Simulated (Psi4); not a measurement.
**wB97M-V/cc-pVTZ (density fitting with def2-universal-jkfit, sweep point 3) run of GeN2H4 (SMILES [NH2][Ge][NH2])**

Aim: the vertical electron affinity of GeN2H4 at wB97M-V/cc-pVTZ (density fitting with def2-universal-jkfit, sweep point 3), from 2 runs. 

Program for the calculation: Psi4 1.11.

4 further runs of the same task are left out: 4 set aside as unsound or not needed. Runs told in other sessions of the task aren't counted.

**1. The molecule**

GeN2H4: 7 atoms, total charge 0, spin state singlet. SMILES: `[NH2][Ge][NH2]`. The shape is that of a PBE0-D4/def2-TZVP optimisation. This is one conformer, not always the lowest.

Bond lengths: N1–Ge2 1.827 Å, Ge2–N3 1.827 Å, N1–H4 1.006 Å, N1–H5 1.008 Å, N3–H6 1.008 Å, N3–H7 1.006 Å. Angles: N1–Ge2–N3 97.3°, Ge2–N1–H4 120.9°, Ge2–N1–H5 126.9°, Ge2–N3–H6 126.9°, Ge2–N3–H7 120.9°, H4–N1–H5 112.3°, H6–N3–H7 112.3°.

**2. The energy at wB97M-V/cc-pVTZ (density fitting with def2-universal-jkfit, sweep point 3)**

calc.in reads:

```
memory 1.6 GB

molecule molecule1 {
  N     -1.179700     0.092100    -0.683900
  Ge    -0.069700    -1.237600    -0.102500
  N      1.194700    -0.165000     0.665000
  H     -2.029900    -0.124000    -1.176400
  H     -1.047800     1.084700    -0.566600
  H      1.191600     0.842500     0.702200
  H      2.002000    -0.560700     1.116500
  symmetry c1
}

set {
  puream               true
  scf_type             df
  dft_radial_points    35
  dft_spherical_points 110
  df_basis_scf         def2-universal-jkfit
}

E = energy("wb97m-v/cc-pVTZ")
```

On the command line:

```console
psi4 calc.in calc.out -n 1
```

calc.out:

```text
[...]
  Running in c1 symmetry.
[...]
  Nuclear repulsion =  186.522419598915889
[...]
  Multiplicity = 1
[...]
  Nalpha       = 25
  Nbeta        = 25
[...]
    Number of basis functions: 159
[...]
   @DF-RKS iter   1: -2187.75148273976856   -2.93251e+00   1.30331e-02 DIIS/ADIIS
[...]
   @DF-RKS iter   8: -2188.87820660127500   -2.17859e-07   5.13885e-07 DIIS
[...]
    Orbital Energies [Eh]
    ---------------------
    Doubly Occupied:
       1A   -399.322520     2A    -50.043735     3A    -44.449416
       4A    -44.447609     5A    -44.446742     6A    -14.475048
       7A    -14.475038     8A     -6.373492     9A     -4.511533
      10A     -4.506234    11A     -4.502129    12A     -1.306693
      13A     -1.304215    14A     -1.302456    15A     -1.300602
      16A     -1.296494    17A     -0.962184    18A     -0.935232
      19A     -0.621794    20A     -0.592932    21A     -0.572367
      22A     -0.474128    23A     -0.387383    24A     -0.338043
      25A     -0.330305
[...]
  @DF-RKS Final Energy: -2188.87820660127500
   => Energetics <=
    Nuclear Repulsion Energy =            186.5224195989158886
    One-Electron Energy =               -3418.6731287360721581
    Two-Electron Energy =                1116.8835085765510939
    DFT Exchange-Correlation Energy =     -73.8163240005703898
    Empirical Dispersion Energy =           0.0000000000000000
    VV10 Nonlocal Energy =                  0.2053179599006452
    Total Energy =                      -2188.8782066012754512
[...]
 Multipole Moments:
 ------------------------------------------------------------------------------------
     Multipole            Electronic (a.u.)      Nuclear  (a.u.)        Total (a.u.)
 ------------------------------------------------------------------------------------
 L = 1.  Multiply by 2.5417464519 to convert [e a0] to [Debye]
 Dipole X            :         -0.4697262            0.5055884            0.0358622
 Dipole Y            :         -7.3347204            7.9177414            0.5830210
 Dipole Z            :         -0.5712624            0.6192656            0.0480032
 Magnitude           :                                                    0.5860920
[...]
```

Run time: 56 s. Hardware: 1 thread of Intel Xeon 6975P-C (Granite Rapids), shared host; peak memory 1.2 GiB.

**3. The doublet anion, same level**

geh4n2.in reads:

```
memory 1600 MB

molecule m {
  -1 2
  N     -1.179700     0.092100    -0.683900
  Ge    -0.069700    -1.237600    -0.102500
  N      1.194700    -0.165000     0.665000
  H     -2.029900    -0.124000    -1.176400
  H     -1.047800     1.084700    -0.566600
  H      1.191600     0.842500     0.702200
  H      2.002000    -0.560700     1.116500
  symmetry c1
}

set basis cc-pVTZ
set reference uks
set puream true
set scf_type df
set dft_radial_points 35
set dft_spherical_points 110
set maxiter 100
set df_basis_scf def2-universal-jkfit

e, wfn = energy('wb97m-v', return_wfn=True)
```

On the command line:

```console
psi4 -i geh4n2.in -o geh4n2.out -n 1
```

geh4n2.out:

```text
[...]
  Running in c1 symmetry.
[...]
  Nuclear repulsion =  186.522419598915889
[...]
  Multiplicity = 2
[...]
  Nalpha       = 26
  Nbeta        = 25
[...]
    Number of basis functions: 159
[...]
   @DF-UKS iter   1: -2187.36900923482790   -2.55004e+00   1.39181e-02 DIIS/ADIIS
[...]
   @DF-UKS iter  10: -2188.82510475359504   -3.23008e-07   7.07921e-07 DIIS
[...]
   @S^2 Observed:                7.533367593E-01
[...]
    Orbital Energies [Eh]
    ---------------------
    Alpha Occupied:
       1A   -399.068161     2A    -49.790314     3A    -44.195528
       4A    -44.194790     5A    -44.193974     6A    -14.257160
       7A    -14.257153     8A     -6.120167     9A     -4.255215
      10A     -4.253955    11A     -4.251355    12A     -1.053841
      13A     -1.051698    14A     -1.049571    15A     -1.046616
      16A     -1.046360    17A     -0.753029    18A     -0.728327
      19A     -0.405395    20A     -0.389399    21A     -0.368243
      22A     -0.260594    23A     -0.183805    24A     -0.140566
      25A     -0.110886    26A      0.057879
    Alpha Virtual:
[...]
  @DF-UKS Final Energy: -2188.82510475359504
   => Energetics <=
    Nuclear Repulsion Energy =            186.5224195989158886
    One-Electron Energy =               -3430.3761245732048337
    Two-Electron Energy =                1128.7401375986237326
    DFT Exchange-Correlation Energy =     -73.9188184860862094
    Empirical Dispersion Energy =           0.0000000000000000
    VV10 Nonlocal Energy =                  0.2072811081564192
    Total Energy =                      -2188.8251047535950420
  UHF NO Occupations:
  HONO-2 :   24  A 1.9997094
  HONO-1 :   25  A 1.9988591
[...]
 Multipole Moments:
 ------------------------------------------------------------------------------------
     Multipole            Electronic (a.u.)      Nuclear  (a.u.)        Total (a.u.)
 ------------------------------------------------------------------------------------
 L = 1.  Multiply by 2.5417464519 to convert [e a0] to [Debye]
 Dipole X            :         -0.4475145            0.5055884            0.0580740
 Dipole Y            :         -6.9886334            7.9177414            0.9291080
 Dipole Z            :         -0.5443954            0.6192656            0.0748702
 Magnitude           :                                                    0.9339271
[...]
```

Run time: 89 s. Hardware: 1 thread of Intel Xeon 6975P-C (Granite Rapids), shared host; peak memory 1.2 GiB.

**4. What came out**

At wB97M-V/cc-pVTZ (density fitting with def2-universal-jkfit, sweep point 3):

| quantity | value |
| --- | --- |
| singlet GeN2H4: total energy | -2188.87821 Eh |
| singlet GeN2H4: dipole moment | 1.49 D |
| singlet GeN2H4: HOMO energy | -8.99 eV |
| singlet GeN2H4: LUMO energy | 1.33 eV |
| singlet GeN2H4: HOMO–LUMO gap | 10.31 eV |
| doublet anion: total energy | -2188.82510 Eh |
| doublet anion: HOMO energy (highest over α and β) | 1.57 eV |
| doublet anion: LUMO energy (lowest over α and β) | 7.09 eV |
| doublet anion: ⟨S²⟩ | 0.753 |
| vertical electron affinity (to the doublet anion) | -1.445 eV |

**Reading.** The anion lies 1.44 eV (33 kcal/mol) above the neutral: the electron isn't bound at this level, and such a value depends on the basis. Without diffuse functions anions come out too high. The HOMO (doublet anion) lies at positive energy, 1.57 eV, from the functional's self-interaction, a short basis or an electron that isn't bound; only total energies against the neutral tell.
